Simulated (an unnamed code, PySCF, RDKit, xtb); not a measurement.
# Si2NH6Br: a search for the lowest isomer, part 3 of 3

Given the formula Si2NH6Br and nothing else, which arrangement of the atoms is the most stable in the gas at 298.15 K, and what are its properties?

xtb, the unnamed code and PySCF; isolated molecules. The steps go on from the part before.

## Step 15: Electronic excitations (TD-CAM-B3LYP/def2-SVPD)

An in-house driver calls PySCF's response routines at TD-CAM-B3LYP/def2-SVPD; it has no typed input.

Standard output:

```text
coarse grid: 40112 points
cycle   1  E = -3211.1247389624  dE = -1.018e+00  |g| = 4.256e-01  |ddm| = 3.701e+00
cycle   2  E = -3211.1267708777  dE = -2.032e-03  |g| = 4.351e-01  |ddm| = 1.045e+00
cycle   3  E = -3211.1684098710  dE = -4.164e-02  |g| = 6.491e-02  |ddm| = 4.816e-01
cycle   4  E = -3211.1693587502  dE = -9.489e-04  |g| = 1.784e-02  |ddm| = 1.039e-01
cycle   5  E = -3211.1694558844  dE = -9.713e-05  |g| = 6.495e-03  |ddm| = 3.679e-02
cycle   6  E = -3211.1694634446  dE = -7.560e-06  |g| = 6.812e-04  |ddm| = 9.810e-03
final grid: 80152 points
cycle   7  E = -3211.1693969904  dE = -1.252e-07  |g| = 5.387e-04  |ddm| = 2.460e-03
cycle   8  E = -3211.1693969909  dE = -4.443e-10  |g| = 5.423e-04  |ddm| = 1.105e-03
cycle   9  E = -3211.1693970362  dE = -4.533e-08  |g| = 7.229e-05  |ddm| = 5.226e-04
cycle  10  E = -3211.1693970374  dE = -1.181e-09  |g| = 1.692e-05  |ddm| = 8.299e-05
cycle  11  E = -3211.1693970375  dE = -1.246e-10  |g| = 3.634e-06  |ddm| = 4.889e-05
converged SCF energy = -3211.1693970375

Static polarisability (au): isotropic 82.780, principal 71.439 79.503 97.398

Singlet excitations
state   eV       nm        f      main configurations
  1   6.5604    189.0   0.01000   H->L 0.89
  2   7.0296    176.4   0.02349   H-1->L+1 0.86
  3   7.1223    174.1   0.06135   H->L+1 0.63, H-2->L+1 0.26
  4   7.4111    167.3   0.00081   H-1->L 0.80
  5   7.5158    165.0   0.05382   H-2->L+1 0.48, H-2->L 0.19, H->L+1 0.16
  6   7.6406    162.3   0.02093   H->L+2 0.48, H->L+4 0.27
  7   7.8061    158.8   0.12113   H-2->L 0.53, H-2->L+1 0.08
  8   7.9463    156.0   0.01495   H->L+3 0.46, H->L+7 0.23, H->L+4 0.09

Triplet excitations (Tamm-Dancoff, eV): 6.1925 6.6111 6.6290
```

The roots found:

| excited state | energy (eV) | strength |
| --- | --- | --- |
| 1 | 6.560 | 0.0100 |
| 2 | 7.030 | 0.0235 |
| 3 | 7.122 | 0.0614 |
| 4 | 7.411 | 0.0008 |
| 5 | 7.516 | 0.0538 |
| 6 | 7.641 | 0.0209 |
| 7 | 7.806 | 0.1211 |
| 8 | 7.946 | 0.0149 |

## Step 16: NMR shieldings (GIAO PBE0/pcSseg-1)

An in-house driver calls PySCF's response routines at GIAO PBE0/pcSseg-1; it has no typed input.

Standard output:

```text
coarse grid: 40112 points
cycle   1  E = -3210.6319194900  dE = -1.135e+00  |g| = 7.767e-01  |ddm| = 2.917e+00
cycle   2  E = -3210.6041814743  dE =  2.774e-02  |g| = 6.282e-01  |ddm| = 7.214e-01
cycle   3  E = -3210.6618164818  dE = -5.764e-02  |g| = 2.541e-01  |ddm| = 5.802e-01
cycle   4  E = -3210.6753709909  dE = -1.355e-02  |g| = 2.967e-02  |ddm| = 1.937e-01
cycle   5  E = -3210.6755132192  dE = -1.422e-04  |g| = 9.014e-03  |ddm| = 3.579e-02
cycle   6  E = -3210.6755366635  dE = -2.344e-05  |g| = 1.899e-03  |ddm| = 1.169e-02
cycle   7  E = -3210.6755372597  dE = -5.962e-07  |g| = 4.819e-04  |ddm| = 2.370e-03
final grid: 80152 points
cycle   8  E = -3210.6755096296  dE = -2.543e-08  |g| = 5.415e-04  |ddm| = 1.374e-03
cycle   9  E = -3210.6755096215  dE =  8.163e-09  |g| = 6.251e-04  |ddm| = 1.149e-03
cycle  10  E = -3210.6755096692  dE = -4.773e-08  |g| = 6.537e-05  |ddm| = 5.675e-04
cycle  11  E = -3210.6755096701  dE = -8.927e-10  |g| = 1.398e-05  |ddm| = 5.843e-05
converged SCF energy = -3210.6755096701

GIAO shielding tensors (ppm)
atom      isotropic    diamagn.    paramagn.     s11        s22        s33       span
  0 Br    2527.662    3123.954    -596.292   2148.015   2586.596   2848.374    700.359
  1 N      235.895     323.326     -87.431    205.135    245.826    256.724     51.588
  2 Si     400.193     879.259    -479.066    361.062    374.170    465.346    104.284
  3 Si     364.074     876.447    -512.373    309.641    375.636    406.944     97.303
  4 H       26.464      28.219      -1.756     22.629     25.029     31.734      9.105
  5 H       26.534      29.077      -2.543     22.826     24.551     32.226      9.400
  6 H       26.576      30.420      -3.844     23.484     25.681     30.561      7.077
  7 H       30.822      28.740       2.082     22.710     28.577     41.180     18.470
  8 H       25.791      29.230      -3.438     21.242     24.857     31.275     10.033
  9 H       25.673      26.688      -1.015     20.602     24.658     31.759     11.157
```

Isotropic shieldings, averaged over atoms that the bond graph makes equivalent (absolute, not shifts; non-relativistic, which misses 10 ppm and more beside bromine and heavier atoms):

| atoms | shielding (ppm) |
| --- | --- |
| Br1 | 2527.7 |
| N2 | 235.9 |
| Si3 | 400.2 |
| Si4 | 364.1 |
| H5, H6, H7 | 26.52 |
| H8 | 30.82 |
| H9, H10 | 25.73 |

## Step 17: The cation at the same geometry (PBE0/def2-TZVPD)

File input.yaml:

```yaml
crystal:
  periodic: [false, false, false]
  atoms:
    - {symbol: Br, position_ang: [3.520275, 2.453836, -0.382722]}
    - {symbol: N, position_ang: [0.254670, 1.949365, -0.751704]}
    - {symbol: Si, position_ang: [-0.596369, 1.486573, 0.705993]}
    - {symbol: Si, position_ang: [1.782878, 1.376880, -1.305938]}
    - {symbol: H, position_ang: [-0.461887, 2.495709, 1.801151]}
    - {symbol: H, position_ang: [-2.052095, 1.315565, 0.416120]}
    - {symbol: H, position_ang: [-0.005576, 0.192520, 1.152991]}
    - {symbol: H, position_ang: [-0.083703, 2.790773, -1.213715]}
    - {symbol: H, position_ang: [1.925825, -0.051846, -0.925125]}
    - {symbol: H, position_ang: [1.894469, 1.598909, -2.772019]}
basis:
  gaussian: {orbitals: def2-TZVPD}
total_charge: 1
magnetization: {spin_polarized: true, initial_magnetization: 1}
hamiltonian: {xc: {name: PBE0}}
```

Launch:

```console
$ dft run input.yaml --threads 2 --pin off --max-ram 4350MiB --events-out events.jsonl --progress --plain --runs-dir runs
```

Standard output (excerpt; [...] marks lines left out):

```text
Warning: RAYON_NUM_THREADS=2 ignored (pool sized by the plan → 2); use --threads N
[... 2 set-up lines as earlier in the session ...]
[...]
1549 factors; their error is unknown
[...]
mean field -87366.76896349 eV, -3210.6695400853 hartree, gradient 1.2e-5 eV, S^2 0.760955; 5 other end points of the search recorded, 0 dependent functions left out
reference -87366.76900316 eV, -3210.6695415433 hartree; 38, 37 occupied and 196, 197 virtual orbitals, 1549 factors
Total energy: -87366.76900316 eV, -3210.6695415433 hartree
```

Run time: 41 s. Hardware: 2 threads of Arm Neoverse V1, shared host; peak memory 1 GiB.

Difference from the parent: 9.74 eV.

## Step 18: The anion at the same geometry (PBE0/def2-TZVPD)

input.yaml, as its differences from that of step 17:

```diff
@@ -4,3 +4,3 @@
     - {symbol: Br, position_ang: [3.520275, 2.453836, -0.382722]}
-    - {symbol: N, position_ang: [0.254670, 1.949365, -0.751704]}
+    - {symbol: "N", position_ang: [0.254670, 1.949365, -0.751704]}
     - {symbol: Si, position_ang: [-0.596369, 1.486573, 0.705993]}
@@ -14,5 +14,11 @@
 basis:
-  gaussian: {orbitals: def2-TZVPD}
-total_charge: 1
-magnetization: {spin_polarized: true, initial_magnetization: 1}
-hamiltonian: {xc: {name: PBE0}}
+  gaussian:
+    orbitals: def2-TZVPD
+scf:
+  lower_state_search: off
+magnetization:
+  spin_polarized: true
+  initial_magnetization: 1
+hamiltonian:
+  xc: {name: PBE0}
+total_charge: -1
```

Launch:

```console
$ dft run input.yaml --threads 2 --pin off --max-ram 4350MiB --events-out events.jsonl --progress --plain --runs-dir runs
```

Standard output (excerpt; [...] marks lines left out):

```text
Warning: RAYON_NUM_THREADS=2 ignored (pool sized by the plan → 2); use --threads N
[... 2 set-up lines as earlier in the session ...]
[...]
1549 factors; their error is unknown
[...]
mean field -87375.75814151 eV, -3210.9998862846 hartree, gradient 2.9e-6 eV, S^2 0.750728; 0 other end points of the search recorded, 0 dependent functions left out
reference -87375.75819327 eV, -3210.9998881866 hartree; 39, 38 occupied and 195, 196 virtual orbitals, 1549 factors
Total energy: -87375.75819327 eV, -3210.9998881866 hartree
Checks for a lower state left out: stability, starts, cluster_reference, orbital_swaps, neighbouring_geometries, increment
```

Run time: 18 s. Hardware: 2 threads of Arm Neoverse V1, shared host; peak memory 0.91 GiB.

Parent less the species with the added electron: -0.76 eV. The extra electron isn't bound at this geometry, so the number measures the basis, not the molecule.

## Step 19: The triplet at the same geometry (PBE0/def2-TZVPD)

File input.yaml:

```yaml
crystal:
  periodic: [false, false, false]
  atoms:
    - symbol: Br
      position_ang: [3.520275, 2.453836, -0.382722]
    - symbol: N
      position_ang: [0.254670, 1.949365, -0.751704]
    - symbol: Si
      position_ang: [-0.596369, 1.486573, 0.705993]
    - symbol: Si
      position_ang: [1.782878, 1.376880, -1.305938]
    - symbol: H
      position_ang: [-0.461887, 2.495709, 1.801151]
    - symbol: H
      position_ang: [-2.052095, 1.315565, 0.416120]
    - symbol: H
      position_ang: [-0.005576, 0.192520, 1.152991]
    - symbol: H
      position_ang: [-0.083703, 2.790773, -1.213715]
    - symbol: H
      position_ang: [1.925825, -0.051846, -0.925125]
    - symbol: H
      position_ang: [1.894469, 1.598909, -2.772019]
basis:
  gaussian:
    orbitals: def2-TZVPD
hamiltonian:
  xc: {name: PBE0}
magnetization:
  spin_polarized: true
  initial_magnetization: 2
```

Launch:

```console
$ dft run input.yaml --threads 2 --pin off --max-ram 4350MiB --events-out events.jsonl --progress --plain --runs-dir runs
```

Standard output (excerpt; [...] marks lines left out):

```text
Warning: RAYON_NUM_THREADS=2 ignored (pool sized by the plan → 2); use --threads N
[... 2 set-up lines as earlier in the session ...]
[...]
1549 factors; their error is unknown
[...]
mean field -87370.70838613 eV, -3210.8143111970 hartree, gradient 1.7e-5 eV, S^2 2.007928; 5 other end points of the search recorded, 0 dependent functions left out
reference -87370.70844206 eV, -3210.8143132526 hartree; 39, 37 occupied and 195, 197 virtual orbitals, 1549 factors
Total energy: -87370.70844206 eV, -3210.8143132526 hartree
```

Wall time 37 s (2 threads of Arm Neoverse V1, shared host); peak memory 1 GiB.

It lies 5.80 eV above the singlet.

## Step 20: Results

The summary covers parts 1 to 3.

| quantity | value |
| --- | --- |
| lowest structure found | [SiH3]N[SiH2]Br, singlet, C1 |
| next finalist | N[Si@H]([SiH3])Br, singlet, 14.2 kcal/mol higher in G |
| share at equilibrium, among the finalists | 100.0 % |
| funnel | 26 starts, 25 minima at GFN2-xTB, 8 screening runs, 5 relaxed, 3 ranked |
| harmonic wavenumbers, lowest and highest (PBE0-D3(BJ)/def2-SVP) | 41 and 3610 cm⁻¹ |
| rotational constants, same geometry | 0.2086, 0.03375, 0.03052 cm⁻¹ |
| dipole moment (PBE0/def2-TZVPD) | 1.89 D |
| HOMO energy (PBE0/def2-TZVPD) | -7.93 eV |
| LUMO energy (PBE0/def2-TZVPD) | -0.41 eV |
| HOMO–LUMO gap (PBE0/def2-TZVPD) | 7.52 eV |
| lowest excitation (TD-CAM-B3LYP/def2-SVPD) | 6.56 eV (f = 0.010) |
| strongest of the states computed, same level | 7.81 eV (f = 0.121) |
| lowest triplet excitation, same level, Tamm-Dancoff | 6.19 eV |
| vertical ionisation energy | 9.74 eV |
| vertical electron affinity | -0.76 eV (unbound: the value depends on the basis) |
| vertical triplet less singlet | +5.80 eV |

What this shows: The search ends on `[SiH3]N[SiH2]Br`. The margin of 14.2 kcal/mol over the next finalist is beyond the usual error of the last level; it says nothing of structures that weren't ranked. GFN2-xTB, HF/STO-3G, r2SCAN-D4/def2-SVP, PBE0-D3(BJ)/def2-SVP, HF/def2-SVP and MP2/def2-SVP already put its bonding pattern lowest among the structures in one piece. 3 minima inside the window were never screened. The search is not exhaustive (a finite list of starts, one conformer a finalist), so a lower isomer can't be ruled out. Patterns outside the rules of the enumeration were met only by chance. The lowest isomer need not be the one that is made and kept in a bottle, which depends on barriers.
